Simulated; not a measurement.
**NaGaB: from a guess to a relaxed structure**

Aim: relax a trial structure of NaGaB and see where it ends.

Method: DFT PBE, scalar-relativistic, plane waves, PAW.

### 1 The structure to begin with

It takes space group P-6m2 (No. 187, hexagonal). Conventional cell: a = 4.039 Å, b = 4.039 Å, c = 3.253 Å, α = 90.00°, β = 90.00°, γ = 120.00°. Around Na (site symmetry -6m2) lie 3 Ga at 2.33 Å and 6 B at 2.84 Å. Ga (site symmetry -6m2) has 3 Na at 2.33 Å and 6 B at 2.84 Å in its first shell of neighbours. B (site symmetry -6m2) has 6 Na at 2.84 Å and 6 Ga at 2.84 Å in its first shell of neighbours.

Coordinates:

```cif
data_structure
_symmetry_space_group_name_H-M 'P 1'
_symmetry_Int_Tables_number 1
_cell_length_a 4.0389
_cell_length_b 4.0389
_cell_length_c 3.2535
_cell_angle_alpha 90.000
_cell_angle_beta 90.000
_cell_angle_gamma 120.000
_cell_volume 45.96
loop_
_atom_site_label
_atom_site_type_symbol
_atom_site_fract_x
_atom_site_fract_y
_atom_site_fract_z
_atom_site_occupancy
Na1 Na 0.66667 0.33333 0.00000 1
Ga1 Ga 0.33333 0.66667 0.00000 1
B1 B 0.00000 0.00000 0.50000 1
```

Recipe of the guess: random cell by space group and Wyckoff sites (P-6m2, No. 187). The dimensions are guesses.

### 2 A first look at the guess

input.yaml

```yaml
crystal:
  lattice:
    - [4.03892503, 0.0, 0.0]
    - [-2.01946251, 3.49781168, 0.0]
    - [0.0, 0.0, 3.25347445]
  atoms:
    - { symbol: Na, position: [0.66666667, 0.33333333, 0.0] }
    - { symbol: Ga, position: [0.33333333, 0.66666667, 0.0] }
    - { symbol: B, position: [0.0, 0.0, 0.5] }
basis:
  ecutwfc: 420
kpoints:
  mp_grid: { grid: [6, 6, 6] }
hamiltonian:
  xc: pbe
scf:
  occupations: { method: gaussian, width: 0.1 }
  lower_state_search: "off"
output:
  forces: true
  stress: true
  eigenvalues: true
```

Started as:

```console
$ dft run input.yaml --threads 1 --pin off --max-ram 2560MiB --backend cpu --events-out ev --progress --plain --runs-dir out
```

Standard output, cut to the lines that bear on the results:

```text
Warning: RAYON_NUM_THREADS=1 ignored (pool sized by the plan → 1); use --threads N
[...]
Pseudopotentials: kind: paw
Pseudopotential: Na, paw, valence charge 9, recommended cutoff 420 eV (normal), Na.paw
Pseudopotential: Ga, paw, valence charge 13, recommended cutoff 420 eV (normal), Ga.paw
Pseudopotential: B, paw, valence charge 3, recommended cutoff 420 eV (normal), B.paw
Functional definition: PBE
[...]
Crystal: 3 atoms, lattice volume = 45.963 Å³
Basis set: ecut = 420 eV, 899 PW (Γ), exchange–correlation on 54×54×48 points (8 copies of the dense FFT grid, shifted against one another)
Bands: 17, of which v1, the nominal top of the filled ones, is band 13 counted from 1 (12 counted from 0)
Symmetry: 12 space group operations
Space group: P-6m2 (ITA 187), of the structure as read, at distance tolerance 3.6e-5 Å
k-points: 28 of 216 (time reversal used)
[...]
SCF iter   1: F=—  HF=-5420.889328 eV  |F-HF|=—  |Δ(HF+E_count)|=         —  Δρ=2.40e-3  dr2=4.00e-3  ethr=1.77e-3  ⟨swp⟩=5.6  Hψ=2282  notcnv=0
[...]
SCF iter   7: F=-5420.888391 eV  HF=-5420.888391 eV  |F-HF|=6.87e-9  |Δ(HF+E_count)|=   4.65e-8  Δρ=7.69e-6  dr2=1.09e-8  ethr=4.00e-10  ⟨swp⟩=5.3  Hψ=1608  notcnv=0
[...]
SCF converged after 7 iterations
Free energy (F): -5420.888391 eV
[...]
E sigma→0 (E₀):  -5420.881814 eV
Entropy (-TS):   -0.013155 eV (-4.385 meV/atom)
Fermi energy:    7.358080 eV
[...]
--- Forces (eV/Å), atoms counted from 1 ---
  atom   1  Na    -0.00000000    -0.00000000     0.00000000
  atom   2  Ga     0.00000000    -0.00000000     0.00000000
  atom   3  B     -0.00000000     0.00000000     0.00000000
[...]
--- Stress (GPa, compression-positive) ---
       18.443264      -0.000000       0.000000
       -0.000000      18.443264       0.000000
        0.000000       0.000000     -12.754660
  P = ⅓ Tr σ = 8.0440 GPa (80.440 kbar)
--- Band table (eV; the first three rows and the last of 28) ---
  k-point 0: bands = ["-45.0294", "-17.0567", "-17.0567", "-16.8482", "-7.7412", "-7.7412", "-7.7096", "-7.6384", "-7.6384", "-2.3393", "6.8726", "7.2375", "7.2375", "9.0990", "10.8598", "10.8598", "13.6953"]
[...]
```

It took 3.7 s on 1 thread of Intel Xeon at 2.50GHz (Skylake/Cascade Lake), shared host; peak memory 0.34 GiB.

From the probe: pressure 8.0 GPa, largest force 0.00 eV/Å, gap on this mesh none (metal). A cheap, loose relaxation comes first.

### 3 Coarse relaxation

input.yaml, as its differences from that of step 2:

```diff
@@ -22 +22,6 @@
   eigenvalues: true
+relax:
+  adjacent_minimum: "off"
+  f_tol: 0.04
+  max_steps: 70
+  cell: { stress_tol: 0.4 }
```

Started as:

```console
$ dft run input.yaml --threads 1 --pin off --max-ram 2560MiB --backend cpu --events-out ev --progress --plain --runs-dir out
```

Standard output:

```text
Warning: RAYON_NUM_THREADS=1 ignored (pool sized by the plan → 1); use --threads N
Engine: dft, x86_64-unknown-linux-gnu
Pseudopotentials: kind: paw
Pseudopotential: Na, paw, valence charge 9, recommended cutoff 420 eV (normal), Na.paw
Pseudopotential: Ga, paw, valence charge 13, recommended cutoff 420 eV (normal), Ga.paw
Pseudopotential: B, paw, valence charge 3, recommended cutoff 420 eV (normal), B.paw
Functional definition: PBE
  parameter kappa = 0.804
  parameter beta = 0.06672455060314922
  exchange = pbe_x(kappa = kappa, mu = beta*pi^2/3)
  correlation = pbe_c(beta = beta)
Crystal: 3 atoms, lattice volume = 45.963 Å³
Basis set: ecut = 420 eV, 899 PW (Γ), exchange–correlation on 54×54×48 points (8 copies of the dense FFT grid, shifted against one another)
Bands: 17, of which v1, the nominal top of the filled ones, is band 13 counted from 1 (12 counted from 0)
Symmetry: 12 space group operations
Space group: P-6m2 (ITA 187), of the structure as read, at distance tolerance 3.6e-5 Å
k-points: 28 of 216 (time reversal used)
Non-local potential: Na, projectors of the file, l = 0: 3, l = 1: 2, l = 2: 1
Non-local potential: Ga, projectors of the file, l = 0: 2, l = 1: 2, l = 2: 3, l = 3: 1
Non-local potential: B, projectors of the file, l = 0: 2, l = 1: 2, l = 2: 1
PAW form: soft (Blöchl's): semilocal exchange-correlation on the pseudo side does not see the compensation charge
PAW one-centre angular grid: Na, 110 points (default); XC on 64 Gauss nodes
PAW one-centre angular grid: Ga, 590 points (default); XC on 64 Gauss nodes
PAW one-centre angular grid: B, 110 points (default); XC on 64 Gauss nodes
Initial density: superposition of atomic densities (neutral atoms: chi_scale 0, normalization atom), corrected by the library's trained network
Initial wavefunctions: pseudopotential atomic-orbital guess
Functional: x = pbe(κ = 0.804, μ = 0.2195149727645171), c = pbe(β = 0.06672455060314922)
SCF iter   1: F=—  HF=-5420.889328 eV  |F-HF|=—  |Δ(HF+E_count)|=         —  Δρ=2.40e-3  dr2=4.00e-3  ethr=1.77e-3  ⟨swp⟩=5.6  Hψ=2282  notcnv=0
preconditioner: auto → none  [metal: Δε(μ)=0.053 eV  Ē_g=17.844 eV  σ=0.100 eV  W_gap=0.28  n_scr=8 (ndim 8)  ℏωp=26.3 eV  f_vac=0.000  D(μ)=2.65/eV (n_scr^D=26)  sad-step TF]
SCF iter   2: F=—  HF=-5420.888467 eV  |F-HF|=—  |Δ(HF+E_count)|=   8.61e-4  Δρ=1.49e-3  dr2=1.47e-3  ethr=1.60e-5  ⟨swp⟩=1.2  Hψ=713  notcnv=0
SCF iter   3: F=—  HF=-5420.888475 eV  |F-HF|=—  |Δ(HF+E_count)|=   8.72e-6  Δρ=7.69e-4  dr2=1.79e-4  ethr=5.90e-6  ⟨swp⟩=2.0  Hψ=698  notcnv=0
SCF iter   4: F=—  HF=-5420.888350 eV  |F-HF|=—  |Δ(HF+E_count)|=   1.25e-4  Δρ=1.42e-4  dr2=6.71e-6  ethr=7.15e-7  ⟨swp⟩=2.0  Hψ=770  notcnv=0
SCF iter   5: F=—  HF=-5420.888392 eV  |F-HF|=—  |Δ(HF+E_count)|=   4.11e-5  Δρ=5.63e-5  dr2=1.27e-6  ethr=2.69e-8  ⟨swp⟩=2.0  Hψ=812  notcnv=0
SCF iter   6: F=—  HF=-5420.888391 eV  |F-HF|=—  |Δ(HF+E_count)|=   1.85e-7  Δρ=1.73e-5  dr2=1.03e-7  ethr=5.09e-9  ⟨swp⟩=2.0  Hψ=699  notcnv=0
SCF iter   7: F=-5420.888391 eV  HF=-5420.888391 eV  |F-HF|=6.85e-9  |Δ(HF+E_count)|=   4.63e-8  Δρ=7.68e-6  dr2=1.09e-8  ethr=4.00e-10  ⟨swp⟩=5.3  Hψ=1600  notcnv=0
SCF 1 converged in 7 iterations: F = -5420.888391 eV  dr2 = 1.09e-8
relax step   1: F+E_penalty+E_count = -5420.88839138 eV  Δ(F+E_penalty+E_count) = +0.000e0 eV  max|allowed force component| = 5.320e-17 eV/Å  Δτ_max = 0.0000 Å  P = +8.044 GPa  Ω = 45.963 Å³  (7 SCF iters, dr2 threshold 1.00e-7 eV, accepted)
Crystal: 3 atoms, lattice volume = 46.442 Å³
Basis set: ecut = 420 eV, 881 PW (Γ), exchange–correlation on 54×54×48 points (8 copies of the dense FFT grid, shifted against one another)
Initial density: handed on by an earlier stage of this run
Initial wavefunctions: those handed on with the density
iter 1 solved again at ethr=1.85e-5 eV; its pass at ethr=3.10e-3 eV (dr2=4.63e-3 eV) is discarded
SCF iter   1: F=—  HF=-5421.349585 eV  |F-HF|=—  |Δ(HF+E_count)|=         —  Δρ=3.70e-3  dr2=4.68e-3  ethr=1.85e-5  ⟨swp⟩=2.0  Hψ=3525  notcnv=0
preconditioner: auto → none  [metal: Δε(μ)=0.076 eV  Ē_g=17.756 eV  σ=0.100 eV  W_gap=0.41  n_scr=8 (ndim 8)  ℏωp=26.1 eV  f_vac=0.000  D(μ)=1.74/eV (n_scr^D=8)]
SCF iter   2: F=—  HF=-5421.348749 eV  |F-HF|=—  |Δ(HF+E_count)|=   8.36e-4  Δρ=1.68e-3  dr2=6.98e-4  ethr=1.85e-5  ⟨swp⟩=1.5  Hψ=502  notcnv=0
SCF iter   3: F=—  HF=-5421.348776 eV  |F-HF|=—  |Δ(HF+E_count)|=   2.64e-5  Δρ=2.62e-4  dr2=2.37e-5  ethr=2.79e-6  ⟨swp⟩=2.0  Hψ=699  notcnv=0
SCF iter   4: F=—  HF=-5421.348845 eV  |F-HF|=—  |Δ(HF+E_count)|=   6.93e-5  Δρ=1.21e-4  dr2=4.76e-6  ethr=9.48e-8  ⟨swp⟩=3.4  Hψ=930  notcnv=0
iter 5 did not close the SCF: its close was put off for the readings that it lacked (scf_convergence_deferred on its scf_iter line)
SCF iter   5: F=-5421.348846 eV  HF=-5421.348846 eV  |F-HF|=3.27e-8  |Δ(HF+E_count)|=   6.67e-7  Δρ=2.28e-5  dr2=1.59e-7  ethr=1.91e-8  ⟨swp⟩=2.0  Hψ=711  notcnv=0
SCF iter   6: F=-5421.348846 eV  HF=-5421.348846 eV  |F-HF|=1.27e-9  |Δ(HF+E_count)|=   5.52e-8  Δρ=3.33e-6  dr2=3.53e-9  ethr=6.36e-10  ⟨swp⟩=3.8  Hψ=2316  notcnv=0
SCF 2 converged in 6 iterations: F = -5421.348846 eV  dr2 = 3.53e-9
relax step   2: F+E_penalty+E_count = -5421.34884574 eV  Δ(F+E_penalty+E_count) = -4.605e-1 eV  max|allowed force component| = 5.089e-17 eV/Å  Δτ_max = 0.0000 Å  P = +4.394 GPa  Ω = 46.442 Å³  energy of the carried Pulay correction = -1.784e-4 eV  (6 SCF iters, dr2 threshold 3.00e-7 eV, accepted)
Crystal: 3 atoms, lattice volume = 46.425 Å³
Basis set: ecut = 420 eV, 891 PW (Γ), exchange–correlation on 54×54×48 points (8 copies of the dense FFT grid, shifted against one another)
iter 1 solved again at ethr=1.11e-5 eV; its pass at ethr=3.10e-3 eV (dr2=2.78e-3 eV) is discarded
SCF iter   1: F=—  HF=-5421.666291 eV  |F-HF|=—  |Δ(HF+E_count)|=         —  Δρ=2.39e-3  dr2=2.81e-3  ethr=1.11e-5  ⟨swp⟩=3.0  Hψ=3847  notcnv=0
preconditioner: auto → none  [insulator: Δε(μ)=0.131 eV  Ē_g=17.748 eV  σ=0.100 eV  W_gap=0.61  n_scr=8 (ndim 8)  ℏωp=26.1 eV  f_vac=0.000  D(μ)=1.18/eV (n_scr^D=8)  ε∞_Penn≈3.2]
SCF iter   2: F=—  HF=-5421.665837 eV  |F-HF|=—  |Δ(HF+E_count)|=   4.54e-4  Δρ=1.17e-3  dr2=5.24e-4  ethr=1.11e-5  ⟨swp⟩=1.3  Hψ=486  notcnv=0
SCF iter   3: F=—  HF=-5421.665827 eV  |F-HF|=—  |Δ(HF+E_count)|=   1.06e-5  Δρ=1.50e-4  dr2=1.19e-5  ethr=2.09e-6  ⟨swp⟩=2.0  Hψ=576  notcnv=0
SCF iter   4: F=—  HF=-5421.665899 eV  |F-HF|=—  |Δ(HF+E_count)|=   7.22e-5  Δρ=8.55e-5  dr2=1.99e-6  ethr=4.78e-8  ⟨swp⟩=3.1  Hψ=930  notcnv=0
iter 5 did not close the SCF: its close was put off for the readings that it lacked (scf_convergence_deferred on its scf_iter line)
SCF iter   5: F=-5421.665897 eV  HF=-5421.665898 eV  |F-HF|=4.02e-7  |Δ(HF+E_count)|=   1.20e-6  Δρ=2.37e-5  dr2=2.09e-7  ethr=7.95e-9  ⟨swp⟩=3.0  Hψ=862  notcnv=0
SCF iter   6: F=-5421.665898 eV  HF=-5421.665898 eV  |F-HF|=1.74e-9  |Δ(HF+E_count)|=   1.48e-7  Δρ=5.47e-6  dr2=6.21e-9  ethr=8.37e-10  ⟨swp⟩=4.2  Hψ=2691  notcnv=0
SCF 3 converged in 6 iterations: F = -5421.665898 eV  dr2 = 6.21e-9
relax step   3: F+E_penalty+E_count = -5421.66589759 eV  Δ(F+E_penalty+E_count) = -3.171e-1 eV  max|allowed force component| = 2.853e-17 eV/Å  Δτ_max = 0.0000 Å  P = +3.167 GPa  Ω = 46.425 Å³  energy of the carried Pulay correction = -1.943e-4 eV  (6 SCF iters, dr2 threshold 3.00e-7 eV, accepted)
[... 11 lines left out ...]
relax step   4: F+E_penalty+E_count = -5421.84930399 eV  Δ(F+E_penalty+E_count) = -1.834e-1 eV  max|allowed force component| = 3.547e-17 eV/Å  Δτ_max = 0.0000 Å  P = -0.081 GPa  Ω = 49.132 Å³  energy of the carried Pulay correction = -1.070e-3 eV  (6 SCF iters, dr2 threshold 3.00e-7 eV, accepted)
[... 13 lines left out ...]
relax step   5: F+E_penalty+E_count = -5421.85736449 eV  Δ(F+E_penalty+E_count) = -8.060e-3 eV  max|allowed force component| = 6.014e-17 eV/Å  Δτ_max = 0.0000 Å  P = -0.290 GPa  Ω = 49.374 Å³  energy of the carried Pulay correction = -1.148e-3 eV  (6 SCF iters, dr2 threshold 3.00e-7 eV, accepted)
[... 13 lines left out ...]
relax step   6: F+E_penalty+E_count = -5421.85866485 eV  Δ(F+E_penalty+E_count) = -1.300e-3 eV  max|allowed force component| = 8.327e-17 eV/Å  Δτ_max = 0.0000 Å  P = +0.124 GPa  Ω = 48.900 Å³  energy of the carried Pulay correction = -1.006e-3 eV  (6 SCF iters, dr2 threshold 3.00e-7 eV, accepted)
[... 13 lines left out ...]
relax step   7: F+E_penalty+E_count = -5421.85880752 eV  Δ(F+E_penalty+E_count) = -1.427e-4 eV  max|allowed force component| = 9.252e-17 eV/Å  Δτ_max = 0.0000 Å  P = -0.006 GPa  Ω = 49.043 Å³  energy of the carried Pulay correction = -1.049e-3 eV  (6 SCF iters, dr2 threshold 3.00e-7 eV, accepted)
[... 11 lines left out ...]
relax step   8: F+E_penalty+E_count = -5421.86665795 eV  Δ(F+E_penalty+E_count) = -7.850e-3 eV  max|allowed force component| = 9.098e-17 eV/Å  Δτ_max = 0.0000 Å  P = +0.258 GPa  Ω = 49.043 Å³  stress off target by 4.02e-1 GPa  SCF on the basis re-selected at this cell (its energy is not comparable with the rows above)  (6 SCF iters)
[... 14 lines left out ...]
relax step   9: F+E_penalty+E_count = -5421.86698263 eV  Δ(F+E_penalty+E_count) = -3.247e-4 eV  max|allowed force component| = 7.864e-17 eV/Å  Δτ_max = 0.0000 Å  P = -0.000 GPa  Ω = 49.409 Å³  energy of the carried Pulay correction = -1.062e-4 eV  (6 SCF iters, dr2 threshold 3.00e-7 eV, accepted)
iter 1 solved again at ethr=5.29e-8 eV; its pass at ethr=3.10e-3 eV (dr2=1.32e-5 eV) is discarded
SCF iter   1: F=—  HF=-5421.866508 eV  |F-HF|=—  |Δ(HF+E_count)|=         —  Δρ=3.79e-4  dr2=1.62e-6  ethr=5.29e-8  ⟨swp⟩=3.3  Hψ=3500  notcnv=0
preconditioner: auto → none  [insulator: Δε(μ)=0.143 eV  Ē_g=17.477 eV  σ=0.100 eV  W_gap=0.67  n_scr=8 (ndim 8)  ℏωp=25.3 eV  f_vac=0.000  D(μ)=1.32/eV (n_scr^D=6)  ε∞_Penn≈3.1]
SCF iter   2: F=—  HF=-5421.866925 eV  |F-HF|=—  |Δ(HF+E_count)|=   4.17e-4  Δρ=1.89e-4  dr2=3.82e-7  ethr=6.48e-9  ⟨swp⟩=2.0  Hψ=784  notcnv=0
SCF iter   3: F=—  HF=-5421.867075 eV  |F-HF|=—  |Δ(HF+E_count)|=   1.50e-4  Δρ=2.23e-5  dr2=7.79e-9  ethr=1.53e-9  ⟨swp⟩=2.5  Hψ=696  notcnv=0
SCF iter   4: F=—  HF=-5421.867077 eV  |F-HF|=—  |Δ(HF+E_count)|=   2.06e-6  Δρ=2.34e-6  dr2=1.82e-9  ethr=3.12e-11  ⟨swp⟩=2.0  Hψ=801  notcnv=0
iter 5 did not close the SCF: its close was put off for the readings that it lacked (scf_convergence_deferred on its scf_iter line)
SCF iter   5: F=-5421.867077 eV  HF=-5421.867077 eV  |F-HF|=9.91e-11  |Δ(HF+E_count)|=  6.59e-10  Δρ=4.02e-7  dr2=4.57e-11  ethr=7.28e-12  ⟨swp⟩=2.0  Hψ=709  notcnv=0
SCF iter   6: F=-5421.867077 eV  HF=-5421.867077 eV  |F-HF|=3.64e-12  |Δ(HF+E_count)|=  1.02e-10  Δρ=1.15e-7  dr2=3.35e-12  ethr=1.00e-12  ⟨swp⟩=2.0  Hψ=1414  notcnv=0
SCF 10 converged in 6 iterations: F = -5421.867077 eV  dr2 = 3.35e-12
relax step  10: F+E_penalty+E_count = -5421.86707700 eV  Δ(F+E_penalty+E_count) = -9.437e-5 eV  max|allowed force component| = 1.110e-16 eV/Å  Δτ_max = 0.0000 Å  P = -0.002 GPa  Ω = 49.409 Å³  stress off target by 4.16e-3 GPa  SCF on the basis re-selected at this cell (its energy is not comparable with the rows above)  (6 SCF iters)
basis re-selected at this cell: Δ(F+E_penalty+E_count) = -9.437e-5 eV, ΔP = -0.002 GPa vs the last step (what re-selecting the basis moved, of the pressure what is left beyond the Pulay correction that the steps carried, after the strain that the cell walked since its last selection, with what the two solves' SCF thresholds leave and, on support functions, any second-order correction that the steps lacked; it is no measure of the basis error at this ecutwfc). This SCF's stress stands 4.16e-3 GPa from its target on what of the cell is left free (relax.cell.stress_tol is 4.00e-1 GPa) and its largest allowed force component is 1.11e-16 eV/Å (relax.f_tol is 4.00e-2 eV/Å): within both
SCF converged after 6 iterations
Free energy (F): -5421.867077 eV
Harris-Foulkes:  -5421.867077 eV  (|F-HF|=3.64e-12)
Internal energy: -5421.860474 eV  (E = F + TS)
E sigma→0 (E₀):  -5421.863775 eV
Entropy (-TS):   -0.006603 eV (-2.201 meV/atom)
Fermi energy:    6.606253 eV
--- Per-component energies (eV) ---
  E_band       = -258.264123
  E_kinetic    = 272.067770
  E_local      = -3299.870224  (includes V_loc(G=0)·N_el)
  E_nonlocal   = 551.608610
  E_hartree    = 1402.824504
  E_xc         = -137.261863
  E_vxc        = -142.062147  (∫ρ·V_xc dr)
  E_paw        = -2325.762955  (= ΣΔE_a)
  E_vpaw       = -445.656995  (= ΣTr[D̂ρ^β])
  E_aug_tail   = -0.000138  (compensation charges beyond the density's cutoff)
  E_ewald      = -1885.466178
  E_smearing   = -0.006603  (= −TS)
  E_closure    = 0.000000  (closes the sum)
  Σ components = -5421.867077   (vs F -5421.867077, Δ=0.00e0)
--- Forces (eV/Å), atoms counted from 1 ---
  atom   1  Na    -0.00000000     0.00000000     0.00000000
  atom   2  Ga     0.00000000    -0.00000000     0.00000000
  atom   3  B     -0.00000000     0.00000000     0.00000000
  max |Σ_I F_I| component: 1.11e-16 eV/Å
--- Stress (GPa, compression-positive) ---
       -0.004160      -0.000000       0.000000
       -0.000000      -0.004160       0.000000
        0.000000       0.000000       0.001027
  P = ⅓ Tr σ = -0.0024 GPa (-0.024 kbar)
--- Band table (eV; the first three rows and the last of 28) ---
  k-point 0: bands = ["-45.6912", "-17.6294", "-17.6294", "-17.5092", "-8.3148", "-8.1590", "-8.1590", "-8.0345", "-8.0345", "-2.7997", "4.0946", "5.5168", "5.5168", "8.5318", "8.5318", "11.7652", "11.9251"]
  k-point 1: bands = ["-45.6846", "-17.6199", "-17.6199", "-17.5798", "-8.2268", "-8.1529", "-8.1529", "-8.0745", "-8.0745", "-2.2880", "4.4686", "5.9977", "5.9977", "8.9421", "8.9421", "9.3088", "12.4916"]
  k-point 2: bands = ["-45.6712", "-17.7191", "-17.6007", "-17.6007", "-8.1529", "-8.1529", "-8.1406", "-8.1406", "-8.0543", "-0.7540", "4.7489", "6.4119", "7.2982", "7.2982", "10.0001", "10.0001", "11.1167"]
  k-point 27: bands = ["-45.6644", "-17.7864", "-17.5952", "-17.5935", "-8.1990", "-8.1950", "-8.1391", "-8.1371", "-7.9588", "3.0567", "3.8917", "4.2447", "4.4777", "6.9311", "8.4804", "10.8711", "12.6968"]
--- Relaxed structure (8 steps of the walk, 8 accepted, 2 SCFs on fresh bases) ---
  F+E_penalty+E_count = -5421.86707700 eV   max|allowed force component| = 1.110e-16 eV/Å   (the final SCF, on the basis selected at the relaxed cell)
  cell:  # Å, volume = 49.4092 Å³
    - [4.526653407003986, -3.235346646052486e-9, 0.0]
    - [-2.2633267007001, 3.9201968462105046, 0.0]
    - [0.0, 0.0, 2.784342398767284]
  atoms:
    - { symbol: Na, position: [0.6666666666666665, 0.33333333333333326, 0.0] }
    - { symbol: Ga, position: [0.33333333333333326, 0.6666666666666666, 0.0] }
    - { symbol: B, position: [-3.208675925570992e-34, -8.748580452724451e-34, 0.49999999999999994] }
```

It took 53 s on 1 thread of Intel Xeon at 2.50GHz (Skylake/Cascade Lake), shared host; peak memory 0.36 GiB.

The steps of the relaxation:

```
step  energy from step 1 (eV/cell)  largest force component (eV/Å)  pressure (GPa)  volume (Å³)
   1                        0.0000                          0.0000            8.04        45.96
   2                       -0.4605                          0.0000            4.39        46.44
   3                       -0.7775                          0.0000            3.17        46.43
   4                       -0.9609                          0.0000           -0.08        49.13
   5                       -0.9690                          0.0000           -0.29        49.37
   6                       -0.9703                          0.0000            0.12        48.90
   7                       -0.9704                          0.0000           -0.01        49.04
   8                       -0.9783                          0.0000            0.26        49.04
   9                       -0.9786                          0.0000            0.00        49.41
  10                       -0.9787                          0.0000            0.00        49.41
```

Step 1 is the start. Steps 8, 10 each repeat the geometry before them on a plane-wave basis chosen anew, so the energy can jump there without any move.

|  | before | after | change |
| --- | --- | --- | --- |
| a (Å) | 4.039 | 4.527 | +12.1 % |
| b (Å) | 4.039 | 4.527 | +12.1 % |
| c (Å) | 3.253 | 2.784 | -14.4 % |
| volume (Å³/atom) | 15.32 | 16.47 | +7.5 % |
| shortest distance (Å) | 2.332 | 2.613 | +12.1 % |
| space group (0.01 Å) | P-6m2 | P-6m2 | same |

The run keeps the 12 symmetry operations of the start, so it could not have lowered the symmetry.

[end of part 1 of 2]
